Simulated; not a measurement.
# HfTeS: from a guess to a relaxed structure, part 2 of 3

Aim: relax a trial structure of HfTeS and see where it ends.

DFT PBE, scalar-relativistic, plane waves, PAW. The steps go on from the part before.

## Step 3: A loose first relaxation

input.yaml

```yaml
crystal:
  lattice:
    - [3.15823919, 0.0, 0.0]
    - [0.0, 3.15823919, 0.0]
    - [0.0, 0.0, 8.47178657]
  atoms:
    - { symbol: Hf, position: [0.0, 0.0, 0.5] }
    - { symbol: Te, position: [0.5, 0.5, 0.0] }
    - { symbol: S, position: [0.0, 0.0, 0.0] }
basis:
  ecutwfc: 420
kpoints:
  mp_grid: { grid: [6, 6, 2] }
hamiltonian:
  xc: pbe
scf:
  occupations: { method: gaussian, width: 0.1 }
  lower_state_search: "off"
output:
  forces: true
  stress: true
  eigenvalues: true
relax:
  adjacent_minimum: "off"
  f_tol: 0.04
  max_steps: 70
  cell: { stress_tol: 0.4 }
```

The run is started by

```sh
> dft run input.yaml --threads 1 --pin off --max-ram 2560MiB --backend cpu --events-out ev --progress --plain --runs-dir out
```

Standard output:

```text
Warning: RAYON_NUM_THREADS=1 ignored (pool sized by the plan → 1); use --threads N
Engine: dft, x86_64-unknown-linux-gnu
Pseudopotentials: kind: paw
Pseudopotential: Hf, paw, valence charge 26, recommended cutoff 420 eV (normal), Hf.paw
Pseudopotential: Te, paw, valence charge 16, recommended cutoff 420 eV (normal), Te.paw
Pseudopotential: S, paw, valence charge 6, recommended cutoff 420 eV (normal), S.paw
Functional definition: PBE
  parameter kappa = 0.804
  parameter beta = 0.06672455060314922
  exchange = pbe_x(kappa = kappa, mu = beta*pi^2/3)
  correlation = pbe_c(beta = beta)
Crystal: 3 atoms, lattice volume = 84.502 Å³
Basis set: ecut = 420 eV, 1653 PW (Γ), exchange–correlation on 48×48×120 points (8 copies of the dense FFT grid, shifted against one another)
Bands: 29, of which v1, the nominal top of the filled ones, is band 24 counted from 1 (23 counted from 0)
Symmetry: 16 space group operations
Space group: P4/mmm (ITA 123), of the structure as read, at distance tolerance 4.4e-5 Å
k-points: 20 of 72
Non-local potential: Hf, projectors of the file, l = 0: 3, l = 1: 2, l = 2: 2, l = 3: 3
Non-local potential: Te, projectors of the file, l = 0: 2, l = 1: 2, l = 2: 2, l = 3: 2
Non-local potential: S, projectors of the file, l = 0: 2, l = 1: 2, l = 2: 2
PAW form: soft (Blöchl's): semilocal exchange-correlation on the pseudo side does not see the compensation charge
PAW one-centre angular grid: Hf, 590 points (default); XC on 64 Gauss nodes
PAW one-centre angular grid: Te, 590 points (default); XC on 64 Gauss nodes
PAW one-centre angular grid: S, 110 points (default); XC on 64 Gauss nodes
Initial density: superposition of atomic densities (neutral atoms: chi_scale 0, normalization atom), corrected by the library's trained network
Initial wavefunctions: pseudopotential atomic-orbital guess
Functional: x = pbe(κ = 0.804, μ = 0.2195149727645171), c = pbe(β = 0.06672455060314922)
SCF iter   1: F=—  HF=-23595.561864 eV  |F-HF|=—  |Δ(HF+E_count)|=         —  Δρ=9.47e-3  dr2=6.61e-1  ethr=1.77e-3  ⟨swp⟩=6.1  Hψ=2627  notcnv=0
preconditioner: auto → LDOS  [metal: Δε(μ)=0.064 eV  Ē_g=11.234 eV  σ=0.100 eV  W_gap=0.33  n_scr=26 (ndim 8)  ℏωp=22.1 eV  f_vac=0.093  D(μ)=4.08/eV (n_scr^D=38)  β→1.0]
SCF iter   2: F=—  HF=-23595.542238 eV  |F-HF|=—  |Δ(HF+E_count)|=   1.96e-2  Δρ=1.20e-2  dr2=1.22e0  ethr=1.38e-3  ⟨swp⟩=2.1  Hψ=935  notcnv=0  defer=4
SCF iter   3: F=—  HF=-23595.472717 eV  |F-HF|=—  |Δ(HF+E_count)|=   6.95e-2  Δρ=2.52e-3  dr2=5.18e-2  ethr=1.38e-3  ⟨swp⟩=1.7  Hψ=645  notcnv=0  defer=3
SCF iter   4: F=—  HF=-23595.476496 eV  |F-HF|=—  |Δ(HF+E_count)|=   3.78e-3  Δρ=4.01e-3  dr2=1.60e-1  ethr=1.08e-4  ⟨swp⟩=1.4  Hψ=693  notcnv=0  defer=4
SCF iter   5: F=—  HF=-23595.472887 eV  |F-HF|=—  |Δ(HF+E_count)|=   3.61e-3  Δρ=2.03e-3  dr2=4.23e-2  ethr=1.08e-4  ⟨swp⟩=1.0  Hψ=574  notcnv=0  defer=4
SCF iter   6: F=—  HF=-23595.471884 eV  |F-HF|=—  |Δ(HF+E_count)|=   1.00e-3  Δρ=1.01e-3  dr2=1.03e-2  ethr=8.80e-5  ⟨swp⟩=1.0  Hψ=574  notcnv=0  defer=4
SCF iter   7: F=—  HF=-23595.471540 eV  |F-HF|=—  |Δ(HF+E_count)|=   3.44e-4  Δρ=1.05e-4  dr2=1.18e-5  ethr=2.14e-5  ⟨swp⟩=1.0  Hψ=582  notcnv=0  defer=4
SCF iter   8: F=—  HF=-23595.471607 eV  |F-HF|=—  |Δ(HF+E_count)|=   6.72e-5  Δρ=1.71e-4  dr2=2.88e-4  ethr=2.46e-8  ⟨swp⟩=2.0  Hψ=897  notcnv=0  defer=4
SCF iter   9: F=—  HF=-23595.471597 eV  |F-HF|=—  |Δ(HF+E_count)|=   9.54e-6  Δρ=1.93e-5  dr2=1.14e-6  ethr=2.46e-8  ⟨swp⟩=2.0  Hψ=638  notcnv=0  defer=4
SCF iter  10: F=—  HF=-23595.471598 eV  |F-HF|=—  |Δ(HF+E_count)|=   1.16e-7  Δρ=1.51e-5  dr2=1.36e-6  ethr=2.38e-9  ⟨swp⟩=1.0  Hψ=575  notcnv=0  defer=4
SCF iter  11: F=-23595.471597 eV  HF=-23595.471598 eV  |F-HF|=7.67e-8  |Δ(HF+E_count)|=   3.48e-8  Δρ=4.45e-6  dr2=8.65e-8  ethr=2.08e-10  ⟨swp⟩=5.3  Hψ=2248  notcnv=0
SCF 1 converged in 11 iterations: F = -23595.471597 eV  dr2 = 8.65e-8
relax step   1: F+E_penalty+E_count = -23595.47159748 eV  Δ(F+E_penalty+E_count) = +0.000e0 eV  max|allowed force component| = 1.315e-31 eV/Å  Δτ_max = 0.0000 Å  P = +30.410 GPa  Ω = 84.502 Å³  (11 SCF iters, dr2 threshold 1.00e-7 eV, accepted)
Crystal: 3 atoms, lattice volume = 92.577 Å³
Basis set: ecut = 420 eV, 1837 PW (Γ), exchange–correlation on 48×48×120 points (8 copies of the dense FFT grid, shifted against one another)
Initial density: handed on by an earlier stage of this run
Initial wavefunctions: those handed on with the density
SCF iter   1: F=—  HF=-23598.242980 eV  |F-HF|=—  |Δ(HF+E_count)|=         —  Δρ=3.67e-2  dr2=1.56e1  ethr=3.10e-3  ⟨swp⟩=8.3  Hψ=2811  notcnv=0
preconditioner: auto → LDOS  [metal: Δε(μ)=0.042 eV  Ē_g=11.141 eV  σ=0.100 eV  W_gap=0.23  n_scr=26 (ndim 8)  ℏωp=21.1 eV  f_vac=0.034  D(μ)=2.86/eV (n_scr^D=18)  β→1.0]
SCF iter   2: F=—  HF=-23597.468064 eV  |F-HF|=—  |Δ(HF+E_count)|=   7.75e-1  Δρ=1.84e-2  dr2=1.72e0  ethr=3.10e-3  ⟨swp⟩=2.4  Hψ=851  notcnv=0  defer=5
SCF iter   3: F=—  HF=-23597.320097 eV  |F-HF|=—  |Δ(HF+E_count)|=   1.48e-1  Δρ=6.07e-3  dr2=3.00e-1  ethr=3.10e-3  ⟨swp⟩=1.7  Hψ=747  notcnv=0  defer=1
SCF iter   4: F=—  HF=-23597.303434 eV  |F-HF|=—  |Δ(HF+E_count)|=   1.67e-2  Δρ=3.31e-3  dr2=7.72e-2  ethr=6.24e-4  ⟨swp⟩=1.2  Hψ=594  notcnv=0  defer=2
SCF iter   5: F=—  HF=-23597.300578 eV  |F-HF|=—  |Δ(HF+E_count)|=   2.86e-3  Δρ=1.22e-3  dr2=6.52e-3  ethr=1.61e-4  ⟨swp⟩=2.0  Hψ=861  notcnv=0  defer=2
SCF iter   6: F=—  HF=-23597.299817 eV  |F-HF|=—  |Δ(HF+E_count)|=   7.61e-4  Δρ=8.13e-4  dr2=4.64e-3  ethr=1.36e-5  ⟨swp⟩=2.0  Hψ=833  notcnv=0  defer=2
SCF iter   7: F=—  HF=-23597.299740 eV  |F-HF|=—  |Δ(HF+E_count)|=   7.70e-5  Δρ=3.18e-4  dr2=4.69e-4  ethr=9.67e-6  ⟨swp⟩=1.0  Hψ=585  notcnv=0  defer=2
SCF iter   8: F=—  HF=-23597.299761 eV  |F-HF|=—  |Δ(HF+E_count)|=   2.13e-5  Δρ=1.26e-4  dr2=4.51e-5  ethr=9.78e-7  ⟨swp⟩=1.9  Hψ=619  notcnv=0  defer=2
SCF iter   9: F=—  HF=-23597.299884 eV  |F-HF|=—  |Δ(HF+E_count)|=   1.23e-4  Δρ=5.36e-5  dr2=6.18e-6  ethr=9.39e-8  ⟨swp⟩=2.1  Hψ=798  notcnv=0  defer=2
SCF iter  10: F=—  HF=-23597.299885 eV  |F-HF|=—  |Δ(HF+E_count)|=   1.53e-6  Δρ=1.53e-5  dr2=1.13e-6  ethr=1.29e-8  ⟨swp⟩=2.0  Hψ=820  notcnv=0  defer=2
SCF iter  11: F=-23597.299885 eV  HF=-23597.299885 eV  |F-HF|=2.08e-8  |Δ(HF+E_count)|=   3.97e-8  Δρ=4.99e-6  dr2=3.59e-8  ethr=6.25e-10  ⟨swp⟩=5.7  Hψ=2421  notcnv=0
SCF 2 converged in 11 iterations: F = -23597.299885 eV  dr2 = 3.59e-8
relax step   2: F+E_penalty+E_count = -23597.29988501 eV  Δ(F+E_penalty+E_count) = -1.828e0 eV  max|allowed force component| = 2.069e-30 eV/Å  Δτ_max = 0.0000 Å  P = +15.488 GPa  Ω = 92.577 Å³  energy of the carried Pulay correction = -1.790e-3 eV  (11 SCF iters, dr2 threshold 3.00e-7 eV, accepted)
Crystal: 3 atoms, lattice volume = 98.628 Å³
Basis set: ecut = 420 eV, 1887 PW (Γ), exchange–correlation on 48×48×120 points (8 copies of the dense FFT grid, shifted against one another)
SCF iter   1: F=—  HF=-23598.872341 eV  |F-HF|=—  |Δ(HF+E_count)|=         —  Δρ=2.90e-2  dr2=9.70e0  ethr=3.10e-3  ⟨swp⟩=7.8  Hψ=2870  notcnv=0
preconditioner: auto → LDOS  [metal: Δε(μ)=0.031 eV  Ē_g=10.818 eV  σ=0.100 eV  W_gap=0.18  n_scr=26 (ndim 8)  ℏωp=20.5 eV  f_vac=0.012  D(μ)=4.05/eV (n_scr^D=38)  β→1.0]
SCF iter   2: F=—  HF=-23599.156857 eV  |F-HF|=—  |Δ(HF+E_count)|=   2.85e-1  Δρ=3.23e-2  dr2=8.83e0  ethr=3.10e-3  ⟨swp⟩=2.5  Hψ=992  notcnv=0  defer=2
SCF iter   3: F=—  HF=-23598.380937 eV  |F-HF|=—  |Δ(HF+E_count)|=   7.76e-1  Δρ=1.33e-2  dr2=1.53e0  ethr=3.10e-3  ⟨swp⟩=2.0  Hψ=806  notcnv=0  defer=1
SCF iter   4: F=—  HF=-23598.290792 eV  |F-HF|=—  |Δ(HF+E_count)|=   9.01e-2  Δρ=5.57e-3  dr2=2.11e-1  ethr=3.10e-3  ⟨swp⟩=2.0  Hψ=800  notcnv=0  defer=1
SCF iter   5: F=—  HF=-23598.284949 eV  |F-HF|=—  |Δ(HF+E_count)|=   5.84e-3  Δρ=3.52e-3  dr2=1.11e-1  ethr=4.39e-4  ⟨swp⟩=2.0  Hψ=755  notcnv=0  defer=1
SCF iter   6: F=—  HF=-23598.280038 eV  |F-HF|=—  |Δ(HF+E_count)|=   4.91e-3  Δρ=8.08e-4  dr2=2.10e-3  ethr=2.32e-4  ⟨swp⟩=1.1  Hψ=589  notcnv=0  defer=1
SCF iter   7: F=—  HF=-23598.279770 eV  |F-HF|=—  |Δ(HF+E_count)|=   2.69e-4  Δρ=4.01e-4  dr2=1.98e-4  ethr=4.37e-6  ⟨swp⟩=2.0  Hψ=996  notcnv=0  defer=1
SCF iter   8: F=—  HF=-23598.279943 eV  |F-HF|=—  |Δ(HF+E_count)|=   1.74e-4  Δρ=2.83e-4  dr2=4.31e-4  ethr=4.12e-7  ⟨swp⟩=2.0  Hψ=867  notcnv=0  defer=1
SCF iter   9: F=—  HF=-23598.279945 eV  |F-HF|=—  |Δ(HF+E_count)|=   1.28e-6  Δρ=5.97e-5  dr2=6.23e-6  ethr=4.12e-7  ⟨swp⟩=2.0  Hψ=800  notcnv=0  defer=1
SCF iter  10: F=—  HF=-23598.279950 eV  |F-HF|=—  |Δ(HF+E_count)|=   5.09e-6  Δρ=4.15e-5  dr2=8.95e-6  ethr=1.30e-8  ⟨swp⟩=2.0  Hψ=1020  notcnv=0  defer=1
SCF iter  11: F=-23598.279949 eV  HF=-23598.279950 eV  |F-HF|=2.03e-7  |Δ(HF+E_count)|=   1.81e-7  Δρ=8.13e-6  dr2=2.34e-7  ethr=6.25e-10  ⟨swp⟩=4.5  Hψ=2590  notcnv=0
the search or the solves at the SCF's close seem to have found levels that the self-consistency loop had missed (the run counts 1). By its estimate they hold under 1e-12 electrons; where the run keeps them, the occupations were computed again with them
SCF 3 converged in 11 iterations: F = -23598.279949 eV  dr2 = 2.34e-7
relax step   3: F+E_penalty+E_count = -23598.27994934 eV  Δ(F+E_penalty+E_count) = -9.801e-1 eV  max|allowed force component| = 1.722e-29 eV/Å  Δτ_max = 0.0000 Å  P = +5.803 GPa  Ω = 98.628 Å³  energy of the carried Pulay correction = -3.196e-3 eV  (11 SCF iters, dr2 threshold 3.00e-7 eV, accepted)
[... from here on, the SCF cycles and remarks between the steps are left out ...]
relax step   4: F+E_penalty+E_count = -23598.72095404 eV  Δ(F+E_penalty+E_count) = -4.410e-1 eV  max|allowed force component| = 2.633e-29 eV/Å  Δτ_max = 0.0000 Å  P = +2.160 GPa  Ω = 99.163 Å³  energy of the carried Pulay correction = -3.616e-3 eV  (10 SCF iters, dr2 threshold 3.00e-7 eV, accepted)
relax step   5: F+E_penalty+E_count = -23599.08446280 eV  Δ(F+E_penalty+E_count) = -3.635e-1 eV  max|allowed force component| = 6.508e-30 eV/Å  Δτ_max = 0.0000 Å  P = +0.188 GPa  Ω = 97.580 Å³  energy of the carried Pulay correction = -3.615e-3 eV  (8 SCF iters, dr2 threshold 3.00e-7 eV, accepted)
relax step   6: F+E_penalty+E_count = -23599.45396242 eV  Δ(F+E_penalty+E_count) = -3.695e-1 eV  max|allowed force component| = 6.475e-30 eV/Å  Δτ_max = 0.0000 Å  P = -1.268 GPa  Ω = 94.638 Å³  energy of the carried Pulay correction = -3.326e-3 eV  (8 SCF iters, dr2 threshold 3.00e-7 eV, accepted)
relax step   7: F+E_penalty+E_count = -23599.92432592 eV  Δ(F+E_penalty+E_count) = -4.704e-1 eV  max|allowed force component| = 2.630e-29 eV/Å  Δτ_max = 0.0000 Å  P = -2.612 GPa  Ω = 90.844 Å³  energy of the carried Pulay correction = -2.833e-3 eV  (8 SCF iters, dr2 threshold 3.00e-7 eV, accepted)
relax step   8: F+E_penalty+E_count = -23600.50519869 eV  Δ(F+E_penalty+E_count) = -5.809e-1 eV  max|allowed force component| = 2.104e-30 eV/Å  Δτ_max = 0.0000 Å  P = -3.658 GPa  Ω = 86.519 Å³  energy of the carried Pulay correction = -2.183e-3 eV  (8 SCF iters, dr2 threshold 3.00e-7 eV, accepted)
relax step   9: F+E_penalty+E_count = -23601.14600214 eV  Δ(F+E_penalty+E_count) = -6.408e-1 eV  max|allowed force component| = 2.235e-30 eV/Å  Δτ_max = 0.0000 Å  P = -3.539 GPa  Ω = 81.776 Å³  energy of the carried Pulay correction = -1.385e-3 eV  (7 SCF iters, dr2 threshold 3.00e-7 eV, accepted)
relax step  10: F+E_penalty+E_count = -23601.76872072 eV  Δ(F+E_penalty+E_count) = -6.227e-1 eV  max|allowed force component| = 4.155e-29 eV/Å  Δτ_max = 0.0000 Å  P = -2.193 GPa  Ω = 76.916 Å³  energy of the carried Pulay correction = -4.945e-4 eV  (9 SCF iters, dr2 threshold 3.00e-7 eV, accepted)
relax step  11: F+E_penalty+E_count = -23602.02555845 eV  Δ(F+E_penalty+E_count) = -2.568e-1 eV  max|allowed force component| = 2.136e-30 eV/Å  Δτ_max = 0.0000 Å  P = +3.144 GPa  Ω = 71.929 Å³  energy of the carried Pulay correction = +4.989e-4 eV  (8 SCF iters, dr2 threshold 3.00e-7 eV, accepted)
relax step  12: F+E_penalty+E_count = -23602.04319667 eV  Δ(F+E_penalty+E_count) = -1.764e-2 eV  max|allowed force component| = 7.626e-30 eV/Å  Δτ_max = 0.0000 Å  P = -1.375 GPa  Ω = 75.418 Å³  energy of the carried Pulay correction = -3.698e-4 eV  (7 SCF iters, dr2 threshold 3.00e-7 eV, accepted)
relax step  13: F+E_penalty+E_count = -23602.04857331 eV  Δ(F+E_penalty+E_count) = -5.377e-3 eV  max|allowed force component| = 2.367e-30 eV/Å  Δτ_max = 0.0000 Å  P = -0.059 GPa  Ω = 74.313 Å³  energy of the carried Pulay correction = -9.624e-5 eV  (7 SCF iters, dr2 threshold 3.00e-7 eV, accepted)
relax step  14: F+E_penalty+E_count = -23602.12953915 eV  Δ(F+E_penalty+E_count) = -8.097e-2 eV  max|allowed force component| = 1.315e-31 eV/Å  Δτ_max = 0.0000 Å  P = +1.661 GPa  Ω = 74.313 Å³  stress off target by 2.52e0 GPa  SCF on the basis re-selected at this cell (its energy is not comparable with the rows above)  (7 SCF iters)
relax step  15: F+E_penalty+E_count = -23602.14468287 eV  Δ(F+E_penalty+E_count) = -1.514e-2 eV  max|allowed force component| = 1.118e-30 eV/Å  Δτ_max = 0.0000 Å  P = +0.546 GPa  Ω = 75.741 Å³  energy of the carried Pulay correction = -2.403e-4 eV  (7 SCF iters, dr2 threshold 3.00e-7 eV, accepted)
relax step  16: F+E_penalty+E_count = -23602.14765457 eV  Δ(F+E_penalty+E_count) = -2.972e-3 eV  max|allowed force component| = 8.283e-29 eV/Å  Δτ_max = 0.0000 Å  P = +0.140 GPa  Ω = 76.487 Å³  energy of the carried Pulay correction = -3.629e-4 eV  (7 SCF iters, dr2 threshold 3.00e-7 eV, accepted)
iter 1 solved again at ethr=4.25e-8 eV; its pass at ethr=3.10e-3 eV (dr2=2.04e-5 eV) is discarded
SCF iter   1: F=—  HF=-23602.147727 eV  |F-HF|=—  |Δ(HF+E_count)|=         —  Δρ=1.68e-4  dr2=5.99e-7  ethr=4.25e-8  ⟨swp⟩=4.0  Hψ=4046  notcnv=0
preconditioner: auto → Kerker (q_TF=auto, 2.524 Å⁻¹)  [metal: Δε(μ)=0.055 eV  Ē_g=10.985 eV  σ=0.100 eV  W_gap=0.30  n_scr=18 (ndim 8)  ℏωp=23.3 eV  f_vac=0.000  D(μ)=4.13/eV (n_scr^D=36)]
SCF iter   2: F=—  HF=-23602.147990 eV  |F-HF|=—  |Δ(HF+E_count)|=   2.64e-4  Δρ=8.52e-5  dr2=2.04e-7  ethr=1.25e-9  ⟨swp⟩=2.0  Hψ=1062  notcnv=0
SCF iter   3: F=—  HF=-23602.148018 eV  |F-HF|=—  |Δ(HF+E_count)|=   2.78e-5  Δρ=4.00e-5  dr2=4.39e-8  ethr=4.24e-10  ⟨swp⟩=2.0  Hψ=871  notcnv=0
SCF iter   4: F=—  HF=-23602.148026 eV  |F-HF|=—  |Δ(HF+E_count)|=   7.80e-6  Δρ=3.08e-6  dr2=3.78e-9  ethr=9.16e-11  ⟨swp⟩=2.0  Hψ=847  notcnv=0
SCF iter   5: F=-23602.148026 eV  HF=-23602.148026 eV  |F-HF|=2.56e-9  |Δ(HF+E_count)|=   2.70e-8  Δρ=1.07e-6  dr2=9.22e-10  ethr=4.00e-12  ⟨swp⟩=4.6  Hψ=2163  notcnv=0
SCF 17 converged in 5 iterations: F = -23602.148026 eV  dr2 = 9.22e-10
relax step  17: F+E_penalty+E_count = -23602.14802605 eV  Δ(F+E_penalty+E_count) = -3.715e-4 eV  max|allowed force component| = 8.360e-29 eV/Å  Δτ_max = 0.0000 Å  P = +0.139 GPa  Ω = 76.487 Å³  stress off target by 2.60e-1 GPa  SCF on the basis re-selected at this cell (its energy is not comparable with the rows above)  (5 SCF iters)
basis re-selected at this cell: Δ(F+E_penalty+E_count) = -3.715e-4 eV, ΔP = -0.001 GPa vs the last step (what re-selecting the basis moved, of the pressure what is left beyond the Pulay correction that the steps carried, after the strain that the cell walked since its last selection, with what the two solves' SCF thresholds leave and, on support functions, any second-order correction that the steps lacked; it is no measure of the basis error at this ecutwfc). This SCF's stress stands 2.60e-1 GPa from its target on what of the cell is left free (relax.cell.stress_tol is 4.00e-1 GPa) and its largest allowed force component is 8.36e-29 eV/Å (relax.f_tol is 4.00e-2 eV/Å): within both
SCF converged after 5 iterations
Free energy (F): -23602.148026 eV
Harris-Foulkes:  -23602.148026 eV  (|F-HF|=2.56e-9)
Internal energy: -23602.127364 eV  (E = F + TS)
E sigma→0 (E₀):  -23602.137695 eV
Entropy (-TS):   -0.020662 eV (-6.887 meV/atom)
Fermi energy:    12.255253 eV
--- Per-component energies (eV) ---
  E_band       = -394.670948
  E_kinetic    = 707.297191
  E_local      = -7668.636885  (includes V_loc(G=0)·N_el)
  E_nonlocal   = -1526.980344
  E_hartree    = 3752.812210
  E_xc         = -519.464227
  E_vxc        = -455.178215  (∫ρ·V_xc dr)
  E_paw        = -12187.657764  (= ΣΔE_a)
  E_vpaw       = 1043.203417  (= ΣTr[D̂ρ^β])
  E_aug_tail   = -0.000196  (compensation charges beyond the density's cutoff)
  E_ewald      = -6159.497349
  E_smearing   = -0.020662  (= −TS)
  E_closure    = -0.000000  (closes the sum)
  Σ components = -23602.148026   (vs F -23602.148026, Δ=0.00e0)
--- Forces (eV/Å), atoms counted from 1 ---
  atom   1  Hf    -0.00000000     0.00000000     0.00000000
  atom   2  Te    -0.00000000    -0.00000000     0.00000000
  atom   3  S     -0.00000000     0.00000000     0.00000000
  max |Σ_I F_I| component: 1.37e-28 eV/Å
--- Stress (GPa, compression-positive) ---
        0.259543      -0.000000      -0.000000
       -0.000000       0.259543       0.000000
       -0.000000       0.000000      -0.101759
  P = ⅓ Tr σ = 0.1391 GPa (1.391 kbar)
--- Band table (eV; the first three rows and the last of 20) ---
  k-point 0: bands = ["-51.2160", "-25.6805", "-25.6765", "-25.6080", "-25.6080", "-25.5905", "-19.9244", "-19.7534", "-19.7534", "-3.7134", "-1.2015", "-1.2015", "-1.1954", "-1.1758", "-1.1725", "-1.1628", "-1.1628", "2.2161", "6.7345", "6.7509", "6.7509", "9.6572", "11.3662", "11.3782", "12.6969", "12.6969", "14.1941", "14.2673", "14.3296"]
  k-point 1: bands = ["-51.2159", "-25.6805", "-25.6765", "-25.6080", "-25.6080", "-25.5903", "-19.9389", "-19.7530", "-19.7530", "-3.3448", "-1.2013", "-1.2013", "-1.1955", "-1.1727", "-1.1603", "-1.1603", "-1.1578", "2.5401", "4.5937", "6.4806", "6.4806", "8.4717", "11.7596", "13.7755", "14.0260", "14.0260", "14.2985", "14.4787", "15.0860"]
  k-point 2: bands = ["-51.2158", "-25.6795", "-25.6769", "-25.6083", "-25.6080", "-25.5900", "-19.9235", "-19.7629", "-19.7527", "-3.5245", "-1.2022", "-1.2007", "-1.1956", "-1.1755", "-1.1719", "-1.1643", "-1.1627", "1.5973", "6.9049", "6.9924", "7.1770", "9.9921", "10.6381", "11.6781", "12.7517", "12.7899", "13.2121", "13.2693", "14.5601"]
  k-point 19: bands = ["-51.2144", "-25.6807", "-25.6726", "-25.6091", "-25.6091", "-25.5869", "-19.9307", "-19.7873", "-19.7873", "-1.8193", "-1.2010", "-1.2008", "-1.2008", "-1.1682", "-1.1642", "-1.1642", "-1.0016", "0.8427", "4.5004", "4.5004", "5.8191", "8.7327", "12.8642", "12.8642", "13.9503", "13.9503", "14.4618", "14.9976", "15.0746"]
--- Relaxed structure (15 steps of the walk, 15 accepted, 2 SCFs on fresh bases) ---
  F+E_penalty+E_count = -23602.14802605 eV   max|allowed force component| = 8.360e-29 eV/Å   (the final SCF, on the basis selected at the relaxed cell)
  cell:  # Å, volume = 76.4869 Å³
    - [3.9265911929396635, -4.7127681365505725e-33, 0.0]
    - [-4.5741573090049676e-33, 3.9265911929396635, 0.0]
    - [0.0, 0.0, 4.960846805613426]
  atoms:
    - { symbol: Hf, position: [3.857994411124174e-34, -2.0379151213693533e-35, 0.5] }
    - { symbol: Te, position: [0.49999999999999994, 0.49999999999999994, 0.0] }
    - { symbol: S, position: [2.7970775850037783e-35, 1.0345899304212244e-35, 0.0] }
```

Run time: 2 min. Hardware: 1 thread of Intel Xeon at 2.50GHz (Skylake/Cascade Lake), shared host; peak memory 0.43 GiB.

The steps of the relaxation:

| step | E - E(step 1) (eV/cell) | largest force component (eV/Å) | pressure (GPa) | volume (Å³) |
| --- | --- | --- | --- | --- |
| 1 | 0.0000 | 0.0000 | 30.41 | 84.50 |
| 2 | -1.8283 | 0.0000 | 15.49 | 92.58 |
| 3 | -2.8084 | 0.0000 | 5.80 | 98.63 |
| 4 | -3.2494 | 0.0000 | 2.16 | 99.16 |
| 5 | -3.6129 | 0.0000 | 0.19 | 97.58 |
| 6 | -3.9824 | 0.0000 | -1.27 | 94.64 |
| 7 | -4.4527 | 0.0000 | -2.61 | 90.84 |
| 8 | -5.0336 | 0.0000 | -3.66 | 86.52 |
| 9 | -5.6744 | 0.0000 | -3.54 | 81.78 |
| 10 | -6.2971 | 0.0000 | -2.19 | 76.92 |
| 11 | -6.5540 | 0.0000 | 3.14 | 71.93 |
| 12 | -6.5716 | 0.0000 | -1.38 | 75.42 |
| 13 | -6.5770 | 0.0000 | -0.06 | 74.31 |
| 14 | -6.6579 | 0.0000 | 1.66 | 74.31 |
| 15 | -6.6731 | 0.0000 | 0.55 | 75.74 |
| 16 | -6.6761 | 0.0000 | 0.14 | 76.49 |
| 17 | -6.6764 | 0.0000 | 0.14 | 76.49 |

Step 1 is the start. Steps 14, 17 each repeat the geometry before them on a plane-wave basis chosen anew, so the energy can jump there without any move.

|  | before | after | change |
| --- | --- | --- | --- |
| a (Å) | 3.158 | 3.927 | +24.3 % |
| b (Å) | 3.158 | 3.927 | +24.3 % |
| c (Å) | 8.472 | 4.961 | -41.4 % |
| volume (Å³/atom) | 28.17 | 25.50 | -9.5 % |
| shortest distance (Å) | 2.233 | 2.480 | +11.1 % |
| space group (0.01 Å) | P4/mmm | P4/mmm | same |

Forces and stress were held to the start's 16 operations: a distortion of lower symmetry was not tested.

(Part 2 of 3 ends here.)
